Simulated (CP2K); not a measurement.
# CH4GeN (SMILES [N]=[CH][GeH3]) at IPEA1-xTB

Aim: the vertical ionisation energy of CH4GeN at IPEA1-xTB, from 2 runs. 

The results are computed with CP2K 2026.2.

1 further run of the same task is left out (it didn't finish).

**1. The system as given**

CH4GeN has 7 atoms, charge 0, and is taken as a doublet. As SMILES, `[N]=[CH][GeH3]`. The shape comes from GFN2-xTB, which is rough for such elements, and wasn't checked as a minimum.

Bond lengths: N1–C2 1.205 Å, C2–Ge3 2.034 Å, C2–H4 1.092 Å, Ge3–H5 1.506 Å, Ge3–H6 1.495 Å, Ge3–H7 1.496 Å. Angles: N1–C2–Ge3 119.2°, N1–C2–H4 128.1°, Ge3–C2–H4 112.7°, C2–Ge3–H5 109.1°, C2–Ge3–H6 110.1°, C2–Ge3–H7 109.8°, H5–Ge3–H6 109.8°, H5–Ge3–H7 109.5°, H6–Ge3–H7 108.6°.

**2. A single-point energy at IPEA1-xTB**

Input file molecule.inp:

```
&GLOBAL
 PROJECT molecule
 RUN_TYPE ENERGY
 PRINT_LEVEL MEDIUM
&END GLOBAL

&FORCE_EVAL
 METHOD Quickstep
 &DFT
  CHARGE 0
  MULTIPLICITY 2
  LSD T
  &QS
   METHOD XTB
   EPS_DEFAULT 1.0E-10
   &XTB
    GFN_TYPE TBLITE
    &TBLITE
     METHOD IPEA1
    &END TBLITE
    CHECK_ATOMIC_CHARGES F
   &END XTB
  &END QS
  ! no periodic images
  &POISSON
   PERIODIC NONE
   POISSON_SOLVER ANALYTIC
  &END POISSON
  ! SCF settings
  &SCF
   SCF_GUESS ATOMIC
   EPS_SCF 1.0E-06
   MAX_SCF 150
   ADDED_MOS 8
   &DIAGONALIZATION
    ALGORITHM STANDARD
   &END DIAGONALIZATION
   &MIXING
    METHOD DIRECT_P_MIXING
    ALPHA 0.4
   &END MIXING
   &SMEAR ON
    METHOD FERMI_DIRAC
    ELECTRONIC_TEMPERATURE [K] 300
   &END SMEAR
  &END SCF
  &PRINT
   &MOMENTS
    PERIODIC F
    REFERENCE COM
    MAX_MOMENT 1
   &END MOMENTS
   &MO ON
    ENERGIES T
    OCCUPATION_NUMBERS T
    NDIGITS 6
    &EACH
     QS_SCF 0
    &END EACH
    ADD_LAST NUMERIC
   &END MO
   &HIRSHFELD OFF
   &END HIRSHFELD
  &END PRINT
 &END DFT
 &SUBSYS
  &CELL
   ABC [angstrom] 14.9 15.4 14.4
   PERIODIC NONE
  &END CELL
  &COORD
   N      7.048735     6.023820     8.255055
   C      6.688895     6.718010     7.338755
   Ge     7.443875     8.598800     7.160865
   H      5.978635     6.472980     6.546065
   H      6.789845     9.283130     5.989085
   H      7.184365     9.376180     8.410915
   H      8.921365     8.533720     6.938755
  &END COORD
 &END SUBSYS
&END FORCE_EVAL
```

On the command line:

```
$ OMP_NUM_THREADS=1 cp2k.psmp molecule.inp > molecule.out
```

The log of the run:

```text
CP2K| version string:                                       CP2K version 2026.2
[...]
 GLOBAL| Method name                                                        CP2K
[...]
 GLOBAL| Run type                                                         ENERGY
[...]
                             - Atoms:                                          7
[...]
                             - Spherical basis functions:                     27
[...]
 Number of electrons:                                                          9
[...]
  *** SCF run converged in    20 steps ***
[...]
  Fermi energy:                                                -0.40294869191718
[...]
 TB_DIPOLE| Moment [Debye]         -0.89137586       0.20986262      -1.32829044
 TB_DIPOLE| Derivative [a.u.]       0.00000000       0.00000000       0.00000000
[...]
 ENERGY| Total FORCE_EVAL ( QS ) energy [hartree]            -10.586968473974141
[...]
```

It took 0.3 s on 1 thread of Arm Neoverse V1, shared host.

**3. The singlet cation**

Input file qs.inp:

```
&FORCE_EVAL
  METHOD QS
  &DFT
    CHARGE 1
    &QS
      METHOD XTB
      EPS_DEFAULT 1.0E-10
      &XTB
        GFN_TYPE TBLITE
        &TBLITE
          METHOD IPEA1
        &END TBLITE
        CHECK_ATOMIC_CHARGES F
      &END XTB
    &END QS
    &POISSON
      PERIODIC NONE
      POISSON_SOLVER ANALYTIC
    &END POISSON
    &SCF
      SCF_GUESS ATOMIC
      EPS_SCF 1.0E-06
      MAX_SCF 150
      ADDED_MOS 4
      &DIAGONALIZATION
        ALGORITHM STANDARD
      &END DIAGONALIZATION
      &MIXING
        METHOD DIRECT_P_MIXING
        ALPHA 0.4
      &END MIXING
      &SMEAR ON
        METHOD FERMI_DIRAC
        ELECTRONIC_TEMPERATURE [K] 300
      &END SMEAR
    &END SCF
    &PRINT
      &MOMENTS
        PERIODIC F
        REFERENCE COM
        MAX_MOMENT 1
      &END MOMENTS
      &MO ON
        ENERGIES T
        OCCUPATION_NUMBERS T
        NDIGITS 6
        &EACH
          QS_SCF 0
        &END EACH
        ADD_LAST NUMERIC
      &END MO
      &HIRSHFELD OFF
      &END HIRSHFELD
    &END PRINT
  &END DFT
  &SUBSYS
    &CELL
      ABC 14.9 15.4 14.4
      PERIODIC NONE
    &END CELL
    &COORD
      N      7.048735     6.023820     8.255055
      C      6.688895     6.718010     7.338755
      Ge     7.443875     8.598800     7.160865
      H      5.978635     6.472980     6.546065
      H      6.789845     9.283130     5.989085
      H      7.184365     9.376180     8.410915
      H      8.921365     8.533720     6.938755
    &END COORD
  &END SUBSYS
&END FORCE_EVAL

&GLOBAL
  PROJECT_NAME qs
  RUN_TYPE ENERGY
  PRINT_LEVEL MEDIUM
&END GLOBAL
```

On the command line:

```
$ OMP_NUM_THREADS=1 cp2k.psmp -i qs.inp > qs.out 2>&1
```

The log of the run:

```text
CP2K| version string:                                       CP2K version 2026.2
[...]
 GLOBAL| Method name                                                        CP2K
[...]
 GLOBAL| Run type                                                         ENERGY
[...]
                             - Atoms:                                          7
[...]
                             - Spherical basis functions:                     27
[...]
 Number of electrons:                                                         16
[...]
  *** SCF run converged in    20 steps ***
[...]
  Fermi energy:                                                -0.65203895790004
[...]
 TB_DIPOLE| Moment [Debye]         -1.80809829      -1.86751092      -1.25519652
 TB_DIPOLE| Derivative [a.u.]       0.00000000       0.00000000       0.00000000
[...]
 ENERGY| Total FORCE_EVAL ( QS ) energy [hartree]            -10.070395288764212
[...]
```

Wall time 0.28 s (1 thread of Arm Neoverse V1, shared host).

**4. Summary of results**

Level: IPEA1-xTB.

| quantity | value |
| --- | --- |
| doublet CH4GeN: total energy | -10.58697 Eh |
| doublet CH4GeN: dipole moment (from atomic charges alone) | 1.61 D |
| doublet CH4GeN: HOMO energy (highest over α and β) | -11.29 eV |
| doublet CH4GeN: LUMO energy (lowest over α and β) | -10.64 eV |
| singlet cation: total energy | -10.07040 Eh |
| singlet cation: HOMO energy | -19.37 eV |
| singlet cation: LUMO energy | -16.85 eV |
| singlet cation: HOMO–LUMO gap | 2.53 eV |
| vertical ionisation energy (to the singlet cation) | 14.057 eV |

In words: The vertical ionisation energy comes to 14.06 eV (1356 kJ/mol). Only the singlet of the ionised species was computed; a triplet could lie lower. xTB total energies overstate such differences by several eV unless an empirical shift is taken off; none is applied here. The dipole (doublet CH4GeN) comes from point charges on the atoms alone, without atomic dipoles, so it is partial.
